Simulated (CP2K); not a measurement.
**PM6 run of ZnBH2Cl (SMILES Cl[BH][ZnH])**

What is the energy difference between two shapes of ZnBH2Cl at PM6? 

The calculation is run with CP2K 2026.2.

2 further runs of the same task are left out: 2 set aside as unsound or not needed.

### Step 1. The molecule

ZnBH2Cl has 5 atoms, charge 0, and is taken as a singlet. SMILES: `Cl[BH][ZnH]`. The shape comes from GFN2-xTB, which is rough for such elements, and wasn't checked as a minimum.

Bond lengths: Cl1–B2 1.712 Å, B2–Zn3 2.023 Å, B2–H4 1.174 Å, Zn3–H5 1.549 Å. Angles: Cl1–B2–Zn3 92.4°, Cl1–B2–H4 114.1°, Zn3–B2–H4 153.5°, B2–Zn3–H5 146.1°.

### Step 2. A single-point energy at PM6

The input, molecule.xyz:

```xyz
5

Cl     0.038560    -1.377480     0.792650
B     -0.912140    -0.209760    -0.021870
Zn     0.698090     0.946830    -0.422280
H     -2.058350    -0.462260    -0.054730
H      2.233850     1.102660    -0.293760
```

The input, qs.inp:

```
&GLOBAL
    PROJECT_NAME qs
    RUN_TYPE ENERGY
    PRINT_LEVEL MEDIUM
&END

&FORCE_EVAL
    METHOD QS
    &DFT
        CHARGE 0
        MULTIPLICITY 1
        &QS
            METHOD PM6
            EPS_DEFAULT 1.0E-10
            &SE
                &COULOMB
                    CUTOFF [angstrom] 50
                    RC_RANGE [angstrom] 0
                &END
                &EXCHANGE
                    CUTOFF [angstrom] 50
                    RC_RANGE [angstrom] 0
                &END
            &END
        &END
        &POISSON
            PERIODIC NONE
            POISSON_SOLVER ANALYTIC
        &END
        &SCF
            SCF_GUESS ATOMIC
            EPS_SCF 1.0E-06
            MAX_SCF 80
            ADDED_MOS 2
            &DIAGONALIZATION
                ALGORITHM STANDARD
            &END
            &MIXING
                METHOD DIRECT_P_MIXING
                ALPHA 0.4
            &END
            &SMEAR ON
                METHOD FERMI_DIRAC
                ELECTRONIC_TEMPERATURE [K] 300
            &END
        &END
        &PRINT
            &MOMENTS
                PERIODIC F
                REFERENCE COM
                MAX_MOMENT 1
            &END
            &MO ON
                ENERGIES T
                OCCUPATION_NUMBERS T
                NDIGITS 6
                &EACH
                    QS_SCF 0
                &END
                ADD_LAST NUMERIC
            &END
            &HIRSHFELD OFF
            &END
        &END
    &END
    &SUBSYS
        &CELL
            ABC [angstrom] 20.3 18.5 17.2
            PERIODIC NONE
        &END
        &TOPOLOGY
            COORD_FILE_NAME molecule.xyz
            COORD_FILE_FORMAT XYZ
            &CENTER_COORDINATES
            &END
        &END
    &END
&END
```

On the command line:

```console
$ OMP_NUM_THREADS=1 cp2k.psmp -i qs.inp > qs.out 2>&1
```

Output:

```text
CP2K| version string:                                       CP2K version 2026.2
[...]
 GLOBAL| Method name                                                        CP2K
[...]
 GLOBAL| Run type                                                         ENERGY
[...]
                             - Atoms:                                          5
[...]
                             - Spherical basis functions:                     19
[...]
 Number of electrons:                                                         14
[...]
     1 P_Mix/Diag. 0.40E+00    0.0     1.00829812       -10.9396995111 -1.09E+01
[...]
    18 DIIS/Diag.  0.11E-06    0.0     0.00000019       -13.4230330802 -1.95E-12
  *** SCF run converged in    18 steps ***
  Core-core repulsion energy [eV]:                            368.60531594101559
  Core Hamiltonian energy [eV]:                              -554.26030017061396
  Two-electron integral energy [eV]:                         -359.20864287196673
  Electronic energy [eV]:                                    -733.86462160659732
  Electronic entropic energy:                                  -0.00000000000000
  Fermi energy:                                                -0.07234115450127
  Total energy [eV]:                                         -365.25930566558173
  Atomic reference energy [eV]:                               365.32628154355069
  Heat of formation [kcal/mol]:                                 1.54450055985702
[...]
 SE_DIPOLE| Moment [Debye]         -0.28088116      -1.41537142       0.73690779
 SE_DIPOLE| Derivative [a.u.]       0.00000000       0.00000000       0.00000000
 ENERGY| Total FORCE_EVAL ( QS ) energy [hartree]            -13.423033080236982
[...]
```

It took 1.6 s on 1 thread of Intel Xeon Platinum 8259CL at 2.50GHz (Skylake/Cascade Lake), shared host; peak memory 0.19 GiB.

### Step 3. The distorted shape

The input, molecule.xyz:

```xyz
5

Cl     0.018251    -1.389977     0.792317
B     -0.859343    -0.193841     0.002066
Zn     0.736709     0.943993    -0.424741
H     -2.033206    -0.461128    -0.081158
H      2.235716     1.100008    -0.322293
```

The input, mol.inp:

```
&FORCE_EVAL
 METHOD QUICKSTEP
 &DFT
  &QS
   METHOD PM6
   EPS_DEFAULT 1.0E-10
   &SE
    &COULOMB
     CUTOFF [angstrom] 50
     RC_RANGE [angstrom] 0
    &END COULOMB
    &EXCHANGE
     CUTOFF [angstrom] 50
     RC_RANGE [angstrom] 0
    &END EXCHANGE
   &END SE
  &END QS
  &POISSON
   PERIODIC NONE
   POISSON_SOLVER ANALYTIC
  &END POISSON
  &SCF
   SCF_GUESS ATOMIC
   EPS_SCF 1.0E-06
   MAX_SCF 80
   ADDED_MOS 2
   &DIAGONALIZATION
    ALGORITHM STANDARD
   &END DIAGONALIZATION
   &MIXING
    METHOD DIRECT_P_MIXING
    ALPHA 0.4
   &END MIXING
   &SMEAR ON
    METHOD FERMI_DIRAC
    ELECTRONIC_TEMPERATURE [K] 300
   &END SMEAR
  &END SCF
  &PRINT
   &MOMENTS
    PERIODIC F
    REFERENCE COM
    MAX_MOMENT 1
   &END MOMENTS
   &MO ON
    ENERGIES T
    OCCUPATION_NUMBERS T
    NDIGITS 6
    &EACH
     QS_SCF 0
    &END EACH
    ADD_LAST NUMERIC
   &END MO
   &HIRSHFELD OFF
   &END HIRSHFELD
  &END PRINT
 &END DFT
 &SUBSYS
  &CELL
   ABC 20.3 18.5 17.2
   PERIODIC NONE
  &END CELL
  &TOPOLOGY
   COORD_FILE_NAME molecule.xyz
   COORD_FILE_FORMAT XYZ
   &CENTER_COORDINATES
   &END CENTER_COORDINATES
  &END TOPOLOGY
 &END SUBSYS
&END FORCE_EVAL
&GLOBAL
 PROJECT mol
 RUN_TYPE ENERGY
 PRINT_LEVEL MEDIUM
&END GLOBAL
```

On the command line:

```console
$ OMP_NUM_THREADS=1 cp2k.psmp -i mol.inp > mol.out 2>&1
```

Output:

```text
CP2K| version string:                                       CP2K version 2026.2
[...]
 GLOBAL| Method name                                                        CP2K
[...]
 GLOBAL| Run type                                                         ENERGY
[...]
                             - Atoms:                                          5
[...]
                             - Spherical basis functions:                     19
[...]
 Number of electrons:                                                         14
[...]
     1 P_Mix/Diag. 0.40E+00    0.0     0.99865035       -10.9254500316 -1.09E+01
[...]
    18 DIIS/Diag.  0.15E-06    0.0     0.00000044       -13.4186967993 -7.12E-12
  *** SCF run converged in    18 steps ***
  Core-core repulsion energy [eV]:                            370.28451447299221
  Core Hamiltonian energy [eV]:                              -553.69768298535939
  Two-electron integral energy [eV]:                         -363.45628189839852
  Electronic energy [eV]:                                    -735.42582393455859
  Electronic entropic energy:                                  -0.00000000000000
  Fermi energy:                                                -0.07143386962587
  Total energy [eV]:                                         -365.14130946156644
  Atomic reference energy [eV]:                               365.32628154355069
  Heat of formation [kcal/mol]:                                 4.26555788212288
[...]
 SE_DIPOLE| Moment [Debye]         -0.44637508      -1.33486173       0.68811774
 SE_DIPOLE| Derivative [a.u.]       0.00000000       0.00000000       0.00000000
 ENERGY| Total FORCE_EVAL ( QS ) energy [hartree]            -13.418696799339351
[...]
```

It took 1.3 s on 1 thread of Intel Xeon Platinum 8259CL at 2.50GHz (Skylake/Cascade Lake), shared host; peak memory 0.19 GiB.

### Step 4. Outcome

Level: PM6.

| quantity | value |
| --- | --- |
| first shape: total energy | -13.42303 Eh |
| first shape: dipole moment | 1.62 D |
| first shape: HOMO energy | -7.92 eV |
| first shape: LUMO energy | -1.05 eV |
| first shape: HOMO–LUMO gap | 6.87 eV |
| first shape: heat of formation | 1.5 kcal/mol |
| distorted shape: total energy | -13.41870 Eh |
| distorted shape: dipole moment | 1.57 D |
| distorted shape: HOMO energy | -7.94 eV |
| distorted shape: LUMO energy | -1.03 eV |
| distorted shape: HOMO–LUMO gap | 6.91 eV |
| distorted shape: heat of formation | 4.3 kcal/mol |
| energy change with the atoms displaced | 0.118 eV |

What this shows: With the atoms displaced the energy rises by 0.12 eV (11.4 kJ/mol). The first shape isn't relaxed at this level, so the change isn't measured from a minimum.
